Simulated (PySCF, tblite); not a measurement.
**C₃H₉BN₂S: geometry, infrared bands and NMR shifts**

Wanted: the infrared bands and NMR shifts of C₃H₉BN₂S (`CSB1NCCN1`), by calculation.

Programs: tblite 0.8.0 and PySCF 2.14.0, with density-fitted response routines of our own. Each step states its level of theory. These are calculated values for one molecule in the gas phase, unless marked as measured. Atoms are numbered from 0 throughout.

## (1) Starting geometry

16 atoms, charge 0, multiplicity 1; geometry from: force field or distance geometry start.

Bonds of the start (Å): C0–S1 1.83, S1–B2 1.89, B2–N3 1.54, N3–C4 1.45, C4–C5 1.51, C5–N6 1.46, N6–B2 1.54, C0–H7 1.11, C0–H8 1.12, C0–H9 1.12, N3–H10 1.06, C4–H11 1.10, C4–H12 1.11, C5–H13 1.09, C5–H14 1.11, N6–H15 1.03.

## (2) Relaxing the molecule with GFN2-xTB

The job: settings as JSON, then the geometry in Å.

```
{"job": {"kind": "relax", "xc": "GFN2-xTB", "basis": "xTB"}, "charge": 0, "multiplicity": 1}
C      2.975200     0.227500     0.514400
S      1.639900    -0.532500    -0.487400
B      0.157900    -0.727300     0.675300
N     -0.458800     0.528900     1.320500
C     -1.332700     0.932500     0.238200
C     -1.954000    -0.337500    -0.286900
N     -1.092200    -1.438700     0.127400
H      3.849100     0.421800    -0.135000
H      3.204300    -0.518000     1.320000
H      2.593700     1.147200     1.023700
H     -1.050600     0.180200     2.125900
H     -0.697500     1.344800    -0.561100
H     -2.078800     1.650200     0.643200
H     -2.987200    -0.454400     0.044800
H     -1.915400    -0.337100    -1.400200
H     -0.860500    -2.078500    -0.639400
```

The run is started by

```console
$ OMP_NUM_THREADS=1 python probes_run.py task.json out
```

One launch serves the whole session: the jobs run in the order shown.

The program printed:

```text
step      E/eV     max force
  0    -580.24096    2.827
  1    -580.58444    1.586
  2    -580.75472    1.120
  3    -580.82632    0.801
  4    -580.91673    0.845
  5    -580.95950    0.875
  6    -581.04724    0.593
  7    -581.09637    0.556
  8    -581.15606    0.691
  9    -581.21428    0.736
 10    -581.27517    0.694
 11    -581.35122    0.742
 12    -581.44976    1.007
 13    -581.57123    1.052
 14    -581.61045    1.372
 15    -581.68575    0.885
 16    -581.73387    0.582
 17    -581.76947    0.522
 18    -581.82739    0.668
 19    -581.86836    0.551
 20    -581.91411    0.623
 21    -581.95564    0.639
 22    -582.00184    0.513
 23    -582.03556    0.416
 24    -582.05750    0.388
 25    -582.07103    0.330
 26    -582.08341    0.345
 27    -582.09443    0.330
 28    -582.10936    0.320
 29    -582.12336    0.323
 30    -582.13984    0.325
 31    -582.15497    0.276
 32    -582.17077    0.335
 33    -582.17933    0.924
 34    -582.16760    1.379
 35    -582.20158    0.221
 36    -582.20742    0.177
 37    -582.21633    0.365
 38    -582.21956    0.201
 39    -582.22661    0.135
 40    -582.22987    0.108
 41    -582.23200    0.116
 42    -582.23416    0.128
 43    -582.23779    0.135
 44    -582.24153    0.166
 45    -582.24472    0.290
 46    -582.24722    0.226
 47    -582.24940    0.109
 48    -582.25133    0.144
 49    -582.25337    0.184
 50    -582.25643    0.213
 51    -582.25985    0.181
 52    -582.26344    0.132
 53    -582.26648    0.118
 54    -582.26847    0.121
 55    -582.27039    0.101
 56    -582.27271    0.091
 57    -582.27485    0.101
 58    -582.27647    0.095
 59    -582.27788    0.086
 60    -582.27955    0.084
 61    -582.28150    0.111
 62    -582.28334    0.108
 63    -582.28471    0.093
 64    -582.28574    0.068
 65    -582.28668    0.064
 66    -582.28746    0.052
 67    -582.28794    0.055
 68    -582.28818    0.046
 69    -582.28843    0.036
 70    -582.28864    0.027
 71    -582.28881    0.031
 72    -582.28908    0.038
 73    -582.28942    0.043
 74    -582.28975    0.045
 75    -582.29002    0.050
 76    -582.29029    0.048
 77    -582.29065    0.044
 78    -582.29116    0.054
 79    -582.29172    0.047
 80    -582.29215    0.048
 81    -582.29247    0.050
 82    -582.29281    0.045
 83    -582.29323    0.058
 84    -582.29361    0.048
 85    -582.29386    0.049
 86    -582.29405    0.044
 87    -582.29425    0.035
 88    -582.29446    0.038
 89    -582.29459    0.027
 90    -582.29466    0.023
 91    -582.29470    0.018
 92    -582.29476    0.020
 93    -582.29484    0.017
 94    -582.29489    0.016
 95    -582.29492    0.019
 96    -582.29495    0.017
 97    -582.29501    0.020
 98    -582.29506    0.017
 99    -582.29509    0.012
100    -582.29511    0.014
101    -582.29514    0.017
102    -582.29518    0.024
103    -582.29525    0.025
104    -582.29533    0.022
105    -582.29544    0.029
106    -582.29563    0.038
107    -582.29601    0.077
108    -582.29672    0.129
109    -582.29788    0.154
110    -582.30070    0.131
111    -582.29240    0.645
112    -582.30471    0.313
113    -582.30907    0.149
114    -582.31111    0.191
115    -582.31229    0.276
116    -582.31618    0.113
117    -582.31815    0.114
118    -582.32003    0.139
119    -582.32204    0.165
120    -582.32389    0.100
121    -582.32559    0.095
122    -582.32519    0.221
123    -582.32736    0.092
124    -582.32847    0.093
125    -582.33090    0.129
126    -582.33252    0.108
127    -582.32947    0.421
128    -582.33461    0.061
129    -582.33532    0.058
130    -582.33626    0.148
131    -582.33701    0.043
132    -582.33752    0.045
133    -582.33802    0.047
134    -582.33826    0.041
135    -582.33869    0.051
136    -582.33920    0.046
137    -582.33976    0.108
138    -582.34015    0.061
139    -582.34075    0.053
140    -582.34127    0.063
141    -582.34158    0.049
142    -582.34210    0.049
143    -582.34275    0.066
144    -582.34354    0.064
145    -582.34487    0.064
146    -582.34637    0.120
147    -582.31604    0.822
148    -582.34742    0.102
149    -582.34802    0.102
150    -582.34938    0.163
151    -582.35051    0.054
152    -582.35108    0.063
153    -582.35189    0.086
154    -582.35263    0.059
155    -582.35313    0.066
156    -582.35385    0.089
157    -582.35433    0.076
158    -582.35494    0.060
159    -582.35568    0.056
160    -582.35657    0.055
161    -582.35735    0.072
162    -582.35822    0.048
163    -582.35852    0.039
164    -582.35865    0.034
165    -582.35872    0.014
166    -582.35875    0.020
167    -582.35878    0.014
168    -582.35881    0.008
```

Hardware: 1 thread of Arm Neoverse N1, shared host.

The steps of the relaxation: (not every step is listed)

```csv
step,energy from step 0 (eV),largest force (eV/Å)
0,0.0000,2.8269
1,-0.3435,1.5865
2,-0.5138,1.1200
3,-0.5854,0.8006
4,-0.6758,0.8452
5,-0.7185,0.8755
6,-0.8063,0.5927
7,-0.8554,0.5559
8,-0.9151,0.6911
23,-1.7946,0.4159
38,-1.9786,0.2008
53,-2.0255,0.1182
68,-2.0472,0.0457
83,-2.0523,0.0578
98,-2.0541,0.0170
113,-2.0681,0.1492
128,-2.0937,0.0614
143,-2.1018,0.0658
158,-2.1140,0.0598
163,-2.1176,0.0392
164,-2.1177,0.0345
165,-2.1178,0.0145
166,-2.1178,0.0200
167,-2.1178,0.0138
168,-2.1178,0.0081
```

Close pairs (by a distance rule), those that changed most:

```csv
bond,before (Å),after (Å),change (Å)
B2–N6,1.539,1.403,-0.136
B2–N3,1.541,1.406,-0.135
S1–B2,1.894,1.812,-0.082
N3–H10,1.059,1.003,-0.055
C4–C5,1.508,1.544,+0.036
C0–H8,1.121,1.086,-0.035
C0–H9,1.118,1.086,-0.032
N6–H15,1.025,1.003,-0.022
```

The end geometry stands in the next job.

## (3) Harmonic vibrations with GFN2-xTB

The job: settings as JSON, then the geometry in Å.

```
{"job": {"kind": "ir", "xc": "GFN2-xTB", "basis": "xTB"}, "charge": 0, "multiplicity": 1}
C      2.883133     0.044151     0.866992
S      1.952921    -1.245226    -0.033191
B      0.275843    -0.562034     0.020096
N     -0.141449     0.642589     0.613461
C     -1.566043     0.857077     0.449086
C     -2.057897    -0.385792    -0.323672
N     -0.858654    -1.169472    -0.539584
H      3.919172    -0.276319     0.892320
H      2.498724     0.132593     1.878670
H      2.801271     0.990121     0.339991
H      0.374402     1.351376     1.101112
H     -1.760286     1.778854    -0.114058
H     -2.062980     0.944649     1.423345
H     -2.797062    -0.950491     0.258660
H     -2.521243    -0.104601    -1.277519
H     -0.947452    -2.038531    -1.032152
```

The program printed:

```text
mode    cm-1     km/mol
  1      60.6      2.38
  2      84.0      0.32
  3     143.1      0.01
  4     154.1      1.49
  5     167.1      1.33
  6     278.8      0.57
  7     360.5     14.42
  8     408.3      2.96
  9     425.5    178.34
 10     477.6     30.25
 11     675.6      0.66
 12     726.6      5.56
 13     788.2     31.36
 14     863.1      0.79
 15     938.3      0.65
 16     956.2      8.35
 17     973.5      0.11
 18    1058.1     18.71
 19    1080.9      0.06
 20    1086.1      0.01
 21    1154.6     14.07
 22    1173.9      6.07
 23    1203.5      0.27
 24    1216.4     22.66
 25    1261.8    285.21
 26    1277.8     47.80
 27    1313.6      4.29
 28    1400.9    161.45
 29    1409.6    183.54
 30    1459.5      1.81
 31    1462.4      4.50
 32    1489.4      5.28
 33    1506.5      1.17
 34    2858.1      0.17
 35    2876.7    123.18
 36    2902.4     41.31
 37    2912.3    126.98
 38    3024.6      7.28
 39    3029.2     14.48
 40    3060.5      4.80
 41    3529.9      2.00
 42    3537.0      5.74
```

Which atoms move in the most intense modes:

```csv
cm⁻¹,km/mol,atoms
426,178.3,"B2 48 %, H15 24 %, N6 15 %"
1262,285.2,"B2 21 %, H11 14 %, H12 12 %, H13 11 %"
1278,47.8,"C5 19 %, C4 15 %, H14 13 %, H13 13 %"
1401,161.4,"B2 28 %, N3 25 %"
1410,183.5,"N6 26 %, B2 16 %, H15 10 %"
2877,123.2,"H13 27 %, H11 26 %, H14 19 %, H12 19 %"
2902,41.3,"H12 28 %, H14 27 %, H11 21 %, H13 20 %"
2912,127.0,"H14 27 %, H12 25 %, H13 23 %, H11 22 %"
```

## (4) Shielding tensors: PBE0/pcSseg-1

Settings changed since step 3:

```diff
@@ -1,2 +1,2 @@
-{"job": {"kind": "ir", "xc": "GFN2-xTB", "basis": "xTB"}, "charge": 0, "multiplicity": 1}
+{"job": {"kind": "nmr", "xc": "PBE0", "basis": "pcSseg-1"}, "charge": 0, "multiplicity": 1}
 C      2.883133     0.044151     0.866992
```

With the program's defaults for keys left out, this is: GIAO PBE0/pcSseg-1 NMR shielding, non-relativistic, gas phase.

The program printed:

```text
coarse grid: 13672 points
cycle   1  E = -651.7995529847  dE =  9.295e-01  |g| = 4.476e-01  |ddm| = 3.532e+00
cycle   2  E = -651.7872343465  dE =  1.232e-02  |g| = 5.317e-01  |ddm| = 8.383e-01
cycle   3  E = -651.8482431598  dE = -6.101e-02  |g| = 6.407e-02  |ddm| = 4.494e-01
cycle   4  E = -651.8491333078  dE = -8.901e-04  |g| = 2.182e-02  |ddm| = 8.116e-02
cycle   5  E = -651.8492430693  dE = -1.098e-04  |g| = 3.432e-03  |ddm| = 2.423e-02
cycle   6  E = -651.8492452770  dE = -2.208e-06  |g| = 1.361e-03  |ddm| = 4.092e-03
final grid: 126912 points
cycle   7  E = -651.8874892988  dE = -3.321e-05  |g| = 1.107e-02  |ddm| = 3.045e-02
cycle   8  E = -651.8874687590  dE =  2.054e-05  |g| = 1.448e-02  |ddm| = 1.984e-02
cycle   9  E = -651.8875188027  dE = -5.004e-05  |g| = 7.276e-04  |ddm| = 1.154e-02
cycle  10  E = -651.8875189074  dE = -1.047e-07  |g| = 2.741e-04  |ddm| = 6.872e-04
cycle  11  E = -651.8875189219  dE = -1.452e-08  |g| = 5.641e-05  |ddm| = 1.925e-04
cycle  12  E = -651.8875189225  dE = -5.837e-10  |g| = 2.686e-05  |ddm| = 6.668e-05
converged SCF energy = -651.8875189225

GIAO shielding tensors (ppm)
atom      isotropic    diamagn.    paramagn.     s11        s22        s33       span
  0 C      172.862     251.537     -78.676    162.037    166.912    189.637     27.601
  1 S      657.687    1059.039    -401.352    575.145    622.362    775.555    200.410
  2 B       72.350     195.498    -123.148     47.784     73.722     95.545     47.761
  3 N      195.967     322.943    -126.976    156.443    184.748    246.711     90.268
  4 C      138.804     243.435    -104.631    114.550    132.665    169.199     54.649
  5 C      138.188     244.327    -106.139    112.489    133.480    168.594     56.105
  6 N      196.544     322.064    -125.520    147.890    179.428    262.314    114.424
  7 H       29.874      28.677       1.197     24.215     27.072     38.336     14.120
  8 H       29.739      31.057      -1.318     24.555     27.936     36.727     12.173
  9 H       29.742      31.578      -1.835     24.560     27.930     36.737     12.177
 10 H       29.867      34.828      -4.960     21.177     30.733     37.692     16.514
 11 H       27.953      28.729      -0.776     23.180     26.079     34.601     11.421
 12 H       27.962      28.191      -0.229     23.254     26.067     34.565     11.311
 13 H       27.904      27.808       0.095     23.280     25.860     34.571     11.292
 14 H       27.911      28.307      -0.395     23.341     25.849     34.543     11.202
 15 H       29.895      32.502      -2.607     21.901     28.661     39.122     17.221
```

Wall time 42 s (1 thread of Arm Neoverse N1, shared host); peak memory 0.76 GiB.

The references, computed at this level on geometries of the same kind, shield at (ppm): 1H TMS 31.72, 13C TMS 186.9, 15N NH3 267.7, 11B BF3·OEt2 100.1, 33S CS2 504. Their shielding less the atom's gives the shift. The references are single molecules in the gas phase, so shifts against H2O, NH3, PH3, H3PO4 or CFCl3 are not on the usual liquid scales and can be off by tens of ppm. Atoms listed in one row are averaged.

```csv
atoms,environment,σ (ppm),δ (ppm),δ scaled to CDCl3
"C4, C5",sp3 CH2 bonded to N,138.5,48.4,45.4
C0,methyl carbon bonded to S,172.9,14.1,7.4
"H11, H12, H13, H14",hydrogen on an sp3 CH2 bonded to N,27.93,3.78,3.67
"H7, H8, H9",hydrogen on a methyl carbon bonded to S,29.79,1.93,1.93
"H10, H15","hydrogen on a nitrogen bonded to C, B, in a 5-membered ring",29.88,1.84,–
S1,"sulfur bonded to C, B",658,-154,–
B2,"boron bonded to 2 N, S, in a 5-membered ring",72.4,27.7,–
"N3, N6","nitrogen bonded to C, B, H, in a 5-membered ring",196.3,71.5,–
```

The scaled column applies a straight-line fit of computed shieldings to shifts measured in CDCl3, with any fitted terms for Cl, Br or S neighbours (root-mean-square error 0.16 ppm for H, 1.9 ppm for C).

The run also stored atomic charges by several schemes (e):

```csv
atoms,Mulliken,IAO,Hirshfeld,ESP fit
C0,-0.40,-0.49,-0.12,-0.34
S1,-0.27,0.02,-0.08,-0.27
B2,0.57,0.14,0.12,0.23
"N3, N6",-0.56,-0.44,-0.21,-0.42
"C4, C5",-0.03,-0.14,-0.02,0.02
```

Mayer bond orders: C0–S1 1.02, S1–B2 1.02, B2–N3 1.13, N3–C4 0.97, C4–C5 1.06, C5–N6 0.97, N6–B2 1.15.

Ring of atoms B2, N3, C4, C5, N6: NICS(0) -5.0, NICS(1) -1.3, NICS(1)zz -1.6 ppm (means of both faces).

## (5) Summary of results

| quantity | value |
| --- | --- |
| strongest single infrared mode (GFN2-xTB) | 1262 cm⁻¹, 285 km/mol |
| zero-point energy (GFN2-xTB) | 81.2 kcal/mol |
| 13C shifts against TMS (PBE0/pcSseg-1, means over atoms taken as alike) | 48.4, 14.1 ppm |
| 1H shifts against TMS (PBE0/pcSseg-1, means over atoms taken as alike) | 3.78, 1.93, 1.84 ppm |
| 33S shifts against CS2 (PBE0/pcSseg-1) | -154 ppm |
| 11B shifts against BF3·OEt2 (PBE0/pcSseg-1) | 27.7 ppm |
| 15N shifts against NH3 (PBE0/pcSseg-1, means over atoms taken as alike) | 71.5 ppm |

**Reading.** Over 168 steps the energy fell by 2.118 eV; of the close pairs, B2–N6 changed most, 1.539 to 1.403 Å. All 42 modes are real, so the xTB geometry is a minimum. The strongest single mode, at 1262 cm⁻¹, has its largest shares on B2, H11, H12 and H13 (the list is cut at 4 atoms). GFN2-xTB is a fitted tight-binding method: band positions and strengths are rough. Its intensities can rank the bands wrongly. H11, H12, H13, H14 (mean) (hydrogen on an sp3 CH2 bonded to N) lies farthest downfield among hydrogen, at 3.78 ppm; its carbon carries N, which withdraws density. At PBE0/pcSseg-1: The widest tensor belongs to S1: span 200 ppm, with a paramagnetic part of -401 ppm.
